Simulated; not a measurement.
# TiB2: one candidate structure, part 3 of 3

Aim: relax TiB2 from this start, random cell with space group P4_2 (No. 77), and see where it ends.

DFT PBE, scalar-relativistic, plane waves, PAW. The steps go on from the part before.

## 4. Relaxing cell and atoms

The input, input.yaml:

```yaml
crystal:
  lattice:
    - [3.1611400875, 0.0, 0.0]
    - [0.0, 3.1611400875, 0.0]
    - [0.0, 0.0, 6.3786487842]
  atoms:
    - { symbol: Ti, position: [0.5, 0.5, 0.25] }
    - { symbol: Ti, position: [0.5, 0.5, 0.75] }
    - { symbol: B, position: [0.7458414843, 0.0, 0.0] }
    - { symbol: B, position: [0.2541585157, 0.0, 0.0] }
    - { symbol: B, position: [0.0, 0.2541585157, 0.5] }
    - { symbol: B, position: [0.0, 0.7458414843, 0.5] }
basis:
  ecutwfc: 420
kpoints:
  mp_grid: { grid: [12, 12, 6] }
hamiltonian:
  xc: pbe
scf:
  occupations: { method: gaussian, width: 0.1 }
output:
  forces: true
  stress: true
  eigenvalues: true
relax:
  adjacent_minimum: "off"
  f_tol: 0.01
  max_steps: 80
  cell: { stress_tol: 0.05 }
```

On the command line:

```bash
> dft run input.yaml --threads 1 --pin off --max-ram 2560MiB --backend cpu --events-out ev --progress --plain --runs-dir out
```

Log:

```text
Warning: RAYON_NUM_THREADS=1 ignored (pool sized by the plan → 1); use --threads N
Engine: dft, aarch64-unknown-linux-gnu
Pseudopotentials: kind: paw
Pseudopotential: Ti, paw, valence charge 12, recommended cutoff 420 eV (normal), Ti.paw
Pseudopotential: B, paw, valence charge 3, recommended cutoff 420 eV (normal), B.paw
Functional definition: PBE
  parameter kappa = 0.804
  parameter beta = 0.06672455060314922
  exchange = pbe_x(kappa = kappa, mu = beta*pi^2/3)
  correlation = pbe_c(beta = beta)
Crystal: 6 atoms, lattice volume = 63.741 Å³
Basis set: ecut = 420 eV, 1237 PW (Γ), exchange–correlation on 48×48×90 points (8 copies of the dense FFT grid, shifted against one another)
Bands: 24, of which v1, the nominal top of the filled ones, is band 18 counted from 1 (17 counted from 0)
Symmetry: 16 space group operations
Space group: P42/mmc (ITA 131), of the structure as read, at distance tolerance 4.0e-5 Å
k-points: 112 of 864
Non-local potential: Ti, projectors of the file, l = 0: 3, l = 1: 2, l = 2: 3, l = 3: 1
Non-local potential: B, projectors of the file, l = 0: 2, l = 1: 2, l = 2: 1
PAW form: soft (Blöchl's): semilocal exchange-correlation on the pseudo side does not see the compensation charge
PAW one-centre angular grid: Ti, 590 points (default); XC on 64 Gauss nodes
PAW one-centre angular grid: B, 110 points (default); XC on 64 Gauss nodes
Initial density: superposition of atomic densities (neutral atoms: chi_scale 0, normalization atom), corrected by the library's trained network
Initial wavefunctions: pseudopotential atomic-orbital guess
Functional: x = pbe(κ = 0.804, μ = 0.2195149727645171), c = pbe(β = 0.06672455060314922)
SCF iter   1: F=—  HF=-5623.659662 eV  |F-HF|=—  |Δ(HF+E_count)|=         —  Δρ=6.55e-3  dr2=2.25e-2  ethr=1.77e-3  ⟨swp⟩=5.0  Hψ=11429  notcnv=0
preconditioner: auto → Kerker (q_TF=auto, 2.480 Å⁻¹)  [metal: Δε(μ)=0.023 eV  Ē_g=5.975 eV  σ=0.100 eV  W_gap=0.13  n_scr=16 (ndim 8)  ℏωp=20.8 eV  f_vac=0.000  D(μ)=4.24/eV (n_scr^D=46)]
SCF iter   2: F=—  HF=-5623.654843 eV  |F-HF|=—  |Δ(HF+E_count)|=   4.82e-3  Δρ=2.79e-3  dr2=4.21e-3  ethr=6.24e-5  ⟨swp⟩=1.3  Hψ=3627  notcnv=0  defer=23
SCF iter   3: F=—  HF=-5623.654311 eV  |F-HF|=—  |Δ(HF+E_count)|=   5.32e-4  Δρ=7.24e-4  dr2=3.64e-4  ethr=1.17e-5  ⟨swp⟩=2.6  Hψ=3951  notcnv=0  defer=24
SCF iter   4: F=—  HF=-5623.654294 eV  |F-HF|=—  |Δ(HF+E_count)|=   1.74e-5  Δρ=1.58e-4  dr2=2.23e-5  ethr=1.01e-6  ⟨swp⟩=2.0  Hψ=3462  notcnv=0  defer=25
SCF iter   5: F=—  HF=-5623.654289 eV  |F-HF|=—  |Δ(HF+E_count)|=   4.67e-6  Δρ=4.64e-5  dr2=1.51e-6  ethr=6.19e-8  ⟨swp⟩=2.6  Hψ=3865  notcnv=0  defer=25
SCF iter   6: F=-5623.654289 eV  HF=-5623.654289 eV  |F-HF|=2.80e-9  |Δ(HF+E_count)|=   1.09e-7  Δρ=9.78e-6  dr2=5.50e-8  ethr=2.78e-10  ⟨swp⟩=6.8  Hψ=11117  notcnv=0
SCF 1 converged in 6 iterations: F = -5623.654289 eV  dr2 = 5.50e-8
relax step   1: F+E_penalty+E_count = -5623.65428888 eV  Δ(F+E_penalty+E_count) = +0.000e0 eV  max|allowed force component| = 1.056e-3 eV/Å  Δτ_max = 0.0000 Å  P = +0.009 GPa  Ω = 63.741 Å³  (6 SCF iters, dr2 threshold 1.00e-7 eV, accepted)
Crystal: 6 atoms, lattice volume = 63.626 Å³
Basis set: ecut = 420 eV, 1229 PW (Γ), exchange–correlation on 48×48×90 points (8 copies of the dense FFT grid, shifted against one another)
Initial density: handed on by an earlier stage of this run
Initial wavefunctions: those handed on with the density
iter 1 solved again at ethr=6.03e-7 eV; its pass at ethr=3.10e-3 eV (dr2=2.17e-4 eV) is discarded
SCF iter   1: F=—  HF=-5623.655494 eV  |F-HF|=—  |Δ(HF+E_count)|=         —  Δρ=7.33e-4  dr2=2.56e-4  ethr=6.03e-7  ⟨swp⟩=2.1  Hψ=14231  notcnv=0
preconditioner: auto → Kerker (q_TF=auto, 2.481 Å⁻¹)  [metal: Δε(μ)=0.018 eV  Ē_g=6.014 eV  σ=0.100 eV  W_gap=0.10  n_scr=16 (ndim 8)  ℏωp=20.8 eV  f_vac=0.000  D(μ)=4.30/eV (n_scr^D=46)]
SCF iter   2: F=—  HF=-5623.655454 eV  |F-HF|=—  |Δ(HF+E_count)|=   4.03e-5  Δρ=4.20e-4  dr2=9.17e-5  ethr=6.03e-7  ⟨swp⟩=1.0  Hψ=2695  notcnv=0
SCF iter   3: F=—  HF=-5623.655431 eV  |F-HF|=—  |Δ(HF+E_count)|=   2.28e-5  Δρ=7.77e-5  dr2=5.41e-6  ethr=2.55e-7  ⟨swp⟩=2.3  Hψ=3561  notcnv=0
iter 4 did not close the SCF: its close was put off for the readings that it lacked (scf_convergence_deferred on its scf_iter line)
SCF iter   4: F=-5623.655430 eV  HF=-5623.655430 eV  |F-HF|=1.83e-7  |Δ(HF+E_count)|=   1.39e-6  Δρ=2.64e-5  dr2=5.49e-7  ethr=1.50e-8  ⟨swp⟩=2.3  Hψ=3656  notcnv=0
iter 5 did not close the SCF: its close was put off for the readings that it lacked (scf_convergence_deferred on its scf_iter line)
SCF iter   5: F=-5623.655430 eV  HF=-5623.655430 eV  |F-HF|=5.42e-10  |Δ(HF+E_count)|=   8.55e-8  Δρ=6.21e-6  dr2=1.41e-8  ethr=1.52e-9  ⟨swp⟩=2.0  Hψ=3810  notcnv=0
SCF iter   6: F=-5623.655430 eV  HF=-5623.655430 eV  |F-HF|=1.93e-10  |Δ(HF+E_count)|=   2.07e-9  Δρ=1.26e-6  dr2=7.91e-10  ethr=3.92e-11  ⟨swp⟩=1.9  Hψ=8835  notcnv=0
SCF 2 converged in 6 iterations: F = -5623.655430 eV  dr2 = 7.91e-10
relax step   2: F+E_penalty+E_count = -5623.65542985 eV  Δ(F+E_penalty+E_count) = -1.141e-3 eV  max|allowed force component| = 7.902e-3 eV/Å  Δτ_max = 0.0000 Å  P = +0.184 GPa  Ω = 63.626 Å³  energy of the carried Pulay correction = +9.396e-5 eV  (6 SCF iters, dr2 threshold 6.00e-7 eV, accepted)
Crystal: 6 atoms, lattice volume = 63.679 Å³
iter 1 solved again at ethr=1.26e-7 eV; its pass at ethr=3.10e-3 eV (dr2=4.54e-5 eV) is discarded
SCF iter   1: F=—  HF=-5623.655430 eV  |F-HF|=—  |Δ(HF+E_count)|=         —  Δρ=2.03e-4  dr2=4.75e-5  ethr=1.26e-7  ⟨swp⟩=1.0  Hψ=11722  notcnv=0
preconditioner: auto → Kerker (q_TF=auto, 2.481 Å⁻¹)  [metal: Δε(μ)=0.015 eV  Ē_g=6.006 eV  σ=0.100 eV  W_gap=0.08  n_scr=16 (ndim 8)  ℏωp=20.8 eV  f_vac=0.000  D(μ)=4.32/eV (n_scr^D=46)]
SCF iter   2: F=—  HF=-5623.655422 eV  |F-HF|=—  |Δ(HF+E_count)|=   8.48e-6  Δρ=9.22e-5  dr2=9.61e-6  ethr=1.26e-7  ⟨swp⟩=2.0  Hψ=3060  notcnv=0
SCF iter   3: F=—  HF=-5623.655419 eV  |F-HF|=—  |Δ(HF+E_count)|=   2.46e-6  Δρ=1.81e-5  dr2=3.02e-7  ethr=2.67e-8  ⟨swp⟩=2.0  Hψ=3770  notcnv=0
iter 4 did not close the SCF: its close was put off for the readings that it lacked (scf_convergence_deferred on its scf_iter line)
SCF iter   4: F=-5623.655419 eV  HF=-5623.655419 eV  |F-HF|=3.74e-9  |Δ(HF+E_count)|=   6.95e-8  Δρ=4.88e-6  dr2=1.63e-8  ethr=8.39e-10  ⟨swp⟩=2.0  Hψ=3756  notcnv=0
iter 5 did not close the SCF: its close was put off for the readings that it lacked (scf_convergence_deferred on its scf_iter line)
SCF iter   5: F=-5623.655419 eV  HF=-5623.655419 eV  |F-HF|=1.62e-10  |Δ(HF+E_count)|=  8.09e-10  Δρ=1.15e-6  dr2=7.63e-10  ethr=4.53e-11  ⟨swp⟩=2.3  Hψ=3602  notcnv=0
SCF iter   6: F=-5623.655419 eV  HF=-5623.655419 eV  |F-HF|=1.55e-11  |Δ(HF+E_count)|=  5.09e-11  Δρ=1.80e-7  dr2=2.90e-11  ethr=2.12e-12  ⟨swp⟩=1.2  Hψ=7237  notcnv=0
SCF 3 converged in 6 iterations: F = -5623.655419 eV  dr2 = 2.90e-11
relax step   3: F+E_penalty+E_count = -5623.65541913 eV  Δ(F+E_penalty+E_count) = +1.072e-5 eV  max|allowed force component| = 9.681e-4 eV/Å  Δτ_max = 0.0001 Å  P = +0.032 GPa  Ω = 63.679 Å³  energy of the carried Pulay correction = +4.086e-5 eV  (6 SCF iters, dr2 threshold 1.19e-7 eV, accepted)
Initial wavefunctions: pseudopotential atomic-orbital guess (no wavefunctions were taken with the density)
iter 1 solved again at ethr=1.71e-8 eV; its pass at ethr=3.10e-3 eV (dr2=6.16e-6 eV) is discarded
SCF iter   1: F=—  HF=-5623.655380 eV  |F-HF|=—  |Δ(HF+E_count)|=         —  Δρ=1.03e-5  dr2=6.84e-9  ethr=1.71e-8  ⟨swp⟩=3.8  Hψ=18339  notcnv=0
preconditioner: auto → Kerker (q_TF=auto, 2.481 Å⁻¹)  [metal: Δε(μ)=0.015 eV  Ē_g=6.008 eV  σ=0.100 eV  W_gap=0.08  n_scr=16 (ndim 8)  ℏωp=20.8 eV  f_vac=0.000  D(μ)=4.32/eV (n_scr^D=46)]
SCF iter   2: F=—  HF=-5623.655381 eV  |F-HF|=—  |Δ(HF+E_count)|=   1.74e-6  Δρ=5.58e-6  dr2=2.07e-9  ethr=1.90e-11  ⟨swp⟩=2.1  Hψ=4706  notcnv=0
iter 3 did not close the SCF: its close was put off for the readings that it lacked (scf_convergence_deferred on its scf_iter line)
SCF iter   3: F=-5623.655381 eV  HF=-5623.655381 eV  |F-HF|=5.46e-12  |Δ(HF+E_count)|=   1.74e-8  Δρ=2.66e-7  dr2=2.51e-11  ethr=5.76e-12  ⟨swp⟩=2.0  Hψ=3827  notcnv=0
iter 4 did not close the SCF: its close was put off for the readings that it lacked (scf_convergence_deferred on its scf_iter line)
SCF iter   4: F=-5623.655381 eV  HF=-5623.655381 eV  |F-HF|=0.00e0  |Δ(HF+E_count)|=  5.46e-12  Δρ=1.02e-7  dr2=2.73e-12  ethr=1.00e-12  ⟨swp⟩=1.0  Hψ=2688  notcnv=0
iter 5 did not close the SCF: its close was put off for the readings that it lacked (scf_convergence_deferred on its scf_iter line)
SCF iter   5: F=-5623.655381 eV  HF=-5623.655381 eV  |F-HF|=9.09e-13  |Δ(HF+E_count)|=  9.09e-13  Δρ=1.76e-8  dr2=2.29e-13  ethr=1.00e-12  ⟨swp⟩=1.0  Hψ=2688  notcnv=0
iter 6 did not close the SCF: its close was put off for the readings that it lacked (scf_convergence_deferred on its scf_iter line)
SCF iter   6: F=-5623.655381 eV  HF=-5623.655381 eV  |F-HF|=9.09e-13  |Δ(HF+E_count)|=  9.09e-13  Δρ=4.94e-9  dr2=9.11e-15  ethr=1.00e-12  ⟨swp⟩=1.0  Hψ=2689  notcnv=0
SCF iter   7: F=-5623.655381 eV  HF=-5623.655381 eV  |F-HF|=9.09e-13  |Δ(HF+E_count)|=  1.82e-12  Δρ=9.67e-10  dr2=6.05e-16  ethr=1.00e-12  ⟨swp⟩=2.4  Hψ=7131  notcnv=0
SCF 4 converged in 7 iterations: F = -5623.655381 eV  dr2 = 6.05e-16
relax step   4: F+E_penalty+E_count = -5623.65538125 eV  Δ(F+E_penalty+E_count) = +3.787e-5 eV  max|allowed force component| = 9.330e-4 eV/Å  Δτ_max = 0.0000 Å  P = +0.031 GPa  Ω = 63.679 Å³  stress off target by 4.03e-2 GPa  SCF on the basis re-selected at this cell (its energy is not comparable with the rows above)  (7 SCF iters)
basis re-selected at this cell: Δ(F+E_penalty+E_count) = +3.787e-5 eV, ΔP = -0.000 GPa vs the last step (what re-selecting the basis moved, of the pressure what is left beyond the Pulay correction that the steps carried, after the strain that the cell walked since its last selection, with what the two solves' SCF thresholds leave and, on support functions, any second-order correction that the steps lacked; it is no measure of the basis error at this ecutwfc). This SCF's stress stands 4.03e-2 GPa from its target on what of the cell is left free (relax.cell.stress_tol is 5.00e-2 GPa) and its largest allowed force component is 9.33e-4 eV/Å (relax.f_tol is 1.00e-2 eV/Å): within both
SCF converged after 7 iterations
Free energy (F): -5623.655381 eV
Harris-Foulkes:  -5623.655381 eV  (|F-HF|=9.09e-13)
Internal energy: -5623.633774 eV  (E = F + TS)
E sigma→0 (E₀):  -5623.644577 eV
Entropy (-TS):   -0.021608 eV (-3.601 meV/atom)
Fermi energy:    11.260287 eV
--- Per-component energies (eV) ---
  E_band       = -305.274340
  E_kinetic    = 739.857880
  E_local      = -1927.766308  (includes V_loc(G=0)·N_el)
  E_nonlocal   = 63.027483
  E_hartree    = 784.190360
  E_xc         = -323.831294
  E_vxc        = -396.894979  (∫ρ·V_xc dr)
  E_paw        = -2409.474680  (= ΣΔE_a)
  E_vpaw       = -351.879336  (= ΣTr[D̂ρ^β])
  E_aug_tail   = 0.000201  (compensation charges beyond the density's cutoff)
  E_ewald      = -2549.637415
  E_smearing   = -0.021608  (= −TS)
  E_closure    = -0.000000  (closes the sum)
  Σ components = -5623.655381   (vs F -5623.655381, Δ=0.00e0)
--- Forces (eV/Å), atoms counted from 1 ---
  atom   1  Ti     0.00000000     0.00000000     0.00000000
  atom   2  Ti     0.00000000     0.00000000     0.00000000
  atom   3  B     -0.00093296    -0.00000000     0.00000000
  atom   4  B      0.00093296     0.00000000     0.00000000
  atom   5  B     -0.00000000     0.00093296     0.00000000
  atom   6  B      0.00000000    -0.00093296     0.00000000
  max |Σ_I F_I| component: 4.16e-17 eV/Å
--- Stress (GPa, compression-positive) ---
        0.040252       0.000000       0.000000
        0.000000       0.040252       0.000000
        0.000000       0.000000       0.013853
  P = ⅓ Tr σ = 0.0315 GPa (0.315 kbar)
--- Band table (eV; the first three rows and the last of 112) ---
  k-point 0: bands = ["-45.5477", "-45.5322", "-21.8422", "-21.7844", "-21.7844", "-21.7658", "-21.7658", "-21.6546", "-0.3353", "1.4925", "5.1117", "6.8503", "7.1414", "9.0063", "9.1451", "9.1451", "10.8348", "11.8966", "12.4612", "12.9927", "13.0056", "13.0056", "13.4261", "13.4261"]
  k-point 1: bands = ["-45.5466", "-45.5332", "-21.8298", "-21.7832", "-21.7832", "-21.7670", "-21.7670", "-21.6674", "-0.2490", "1.2974", "5.3717", "6.9318", "7.0600", "8.9169", "9.1724", "9.1724", "10.6609", "11.7281", "12.5718", "12.5718", "12.6524", "13.0195", "13.3990", "13.8080"]
  k-point 2: bands = ["-45.5438", "-45.5360", "-21.7958", "-21.7800", "-21.7800", "-21.7701", "-21.7701", "-21.7021", "0.0016", "0.8600", "5.9478", "6.8368", "7.2145", "8.4834", "9.2308", "9.2308", "10.5882", "11.3231", "12.1538", "12.1538", "13.0206", "13.0946", "13.3132", "13.6615"]
  k-point 111: bands = ["-45.5099", "-45.5099", "-21.9270", "-21.9270", "-21.9230", "-21.9230", "-21.7036", "-21.7036", "3.2802", "3.2802", "4.1887", "4.1887", "8.4808", "8.4808", "8.7938", "8.7938", "10.2080", "10.2080", "10.2388", "10.2388", "13.5019", "13.5019", "14.0436", "14.0436"]
--- Relaxed structure (3 steps of the walk, 3 accepted, 1 SCFs on fresh bases) ---
  F+E_penalty+E_count = -5623.65538125 eV   max|allowed force component| = 9.330e-4 eV/Å   (the final SCF, on the basis selected at the relaxed cell)
  cell:  # Å, volume = 63.6788 Å³
    - [3.166685157121386, -7.62047730522086e-35, 0.0]
    - [-7.62047730522086e-35, 3.166685157121386, 0.0]
    - [0.0, 0.0, 6.350165380289831]
  atoms:
    - { symbol: Ti, position: [0.49999999999999994, 0.49999999999999994, 0.24999999999999997] }
    - { symbol: Ti, position: [0.49999999999999994, 0.49999999999999994, 0.75] }
    - { symbol: B, position: [0.745808545119916, 1.429075879897354e-21, 7.54834608999711e-36] }
    - { symbol: B, position: [0.2541914548800837, 1.4290758798973848e-21, 7.54834608999711e-36] }
    - { symbol: B, position: [5.359034549615824e-22, 0.2541914548800837, 0.49999999999999994] }
    - { symbol: B, position: [5.359034549615824e-22, 0.745808545119916, 0.49999999999999994] }
```

Run time: 44 s. Hardware: 1 thread of Arm Neoverse V1, shared host; peak memory 0.43 GiB.

Step by step:

| step | E - E(step 1) (eV/cell) | largest force component (eV/Å) | pressure (GPa) | volume (Å³) |
| --- | --- | --- | --- | --- |
| 1 | 0.0000 | 0.0011 | 0.01 | 63.74 |
| 2 | -0.0011 | 0.0079 | 0.18 | 63.63 |
| 3 | -0.0011 | 0.0010 | 0.03 | 63.68 |
| 4 | -0.0011 | 0.0009 | 0.03 | 63.68 |

Step 1 is the start. Step 4 repeats the geometry before it on a plane-wave basis chosen anew for that cell, so its energy need not be comparable with the rows above.

|  | before | after | change |
| --- | --- | --- | --- |
| a (Å) | 3.161 | 3.167 | +0.2 % |
| b (Å) | 3.161 | 3.167 | +0.2 % |
| c (Å) | 6.379 | 6.350 | -0.4 % |
| volume (Å³/atom) | 10.62 | 10.61 | -0.1 % |
| shortest distance (Å) | 1.554 | 1.557 | +0.2 % |
| space group (0.01 Å) | P4_2/mmc | P4_2/mmc | same |

The run keeps the 16 symmetry operations of the start, so it could not have lowered the symmetry.

## 5. Variant: xc lda, occupations.method tetrahedron, preconditioner resta, ecutwfc left out, width left out

The input, input.yaml:

```yaml
crystal:
  lattice:
    - [3.1666851571, 0.0, 0.0]
    - [0.0, 3.1666851571, 0.0]
    - [0.0, 0.0, 6.3501653803]
  atoms:
    - { symbol: Ti, position: [0.5, 0.5, 0.25] }
    - { symbol: Ti, position: [0.5, 0.5, 0.75] }
    - { symbol: B, position: [0.7458085451, 0.0, 0.0] }
    - { symbol: B, position: [0.2541914549, 0.0, 0.0] }
    - { symbol: B, position: [0.0, 0.2541914549, 0.5] }
    - { symbol: B, position: [0.0, 0.7458085451, 0.5] }
kpoints:
  mp_grid: { grid: [12, 12, 6] }
hamiltonian:
  xc: lda
scf:
  occupations: { method: tetrahedron }
  mixing: { preconditioner: resta }
output:
  forces: true
  eigenvalues: true
  stress: true
```

On the command line:

```bash
> dft run input.yaml --threads 1 --pin off --max-ram 2560MiB --backend cpu --events-out ev --progress --plain --runs-dir out
```

Log, cut to the lines that bear on the results:

```text
Warning: output.forces, output.stress, relax.cell or npt_langevin: where a Kohn–Sham band that disperses or a degenerate level is filled in part under the method tetrahedron, the forces or the stress that this run publishes need not agree with its energy (scf.occupations.method in the [...]
Warning: RAYON_NUM_THREADS=1 ignored (pool sized by the plan → 1); use --threads N
[...]
[... 3 set-up lines as earlier in the session ...]
[...]
--- Forces (eV/Å), atoms counted from 1 ---
  atom   1  Ti     0.00000000     0.00000000    -0.00000000
  atom   2  Ti     0.00000000     0.00000000     0.00000000
  atom   3  B     -0.17835181     0.00000000     0.00000000
  atom   4  B      0.17835181     0.00000000     0.00000000
  atom   5  B      0.00000000     0.17835181     0.00000000
  atom   6  B      0.00000000    -0.17835181     0.00000000
[...]
--- Stress (GPa, compression-positive) ---
       -8.286530       0.000000       0.000000
        0.000000      -8.286530       0.000000
        0.000000       0.000000      -8.198894
  P = ⅓ Tr σ = -8.2573 GPa (-82.573 kbar)
--- Band table (eV; the first three rows and the last of 112) ---
[... band rows left out ...]
[...]
```

It took 11 s on 1 thread of Arm Neoverse V1, shared host; peak memory 0.39 GiB.

```tsv
run	ending	energy change	pressure (GPa)	gap (eV)	force (eV/Å)	cycles	time
step 4	converged	-	0.0	0.00	0.00	-	44 s
variant	converged	not comparable	-8.3	0.00	0.18	7	11 s
```

After a change of functional the difference of the totals has no physical meaning; the pressure goes from 0.0 to -8.3 GPa and the largest force goes from 0.00 to 0.18 eV/Å. The smearing changed too.

## 6. Results

This closing draws on all 3 parts. Changes of volume or cell count from the first structure of part 1.

Formation energies count from the elements, computed with the same settings in runs not shown here.

| quantity | value |
| --- | --- |
| cell | a = 3.167 Å, b = 3.167 Å, c = 6.350 Å, α = 90.00°, β = 90.00°, γ = 90.00° |
| space group | P4_2/mmc (No. 131) |
| volume | 10.61 Å³/atom |
| gap on the mesh | none (metal) |
| formation energy from the elements | -0.109 eV/atom |

What this shows: The structure ended in another space group than at the start: P4_2 to P4_2/mmc. With -0.11 eV/atom it lies under the elements, which doesn't yet make it stable against other compounds of them.
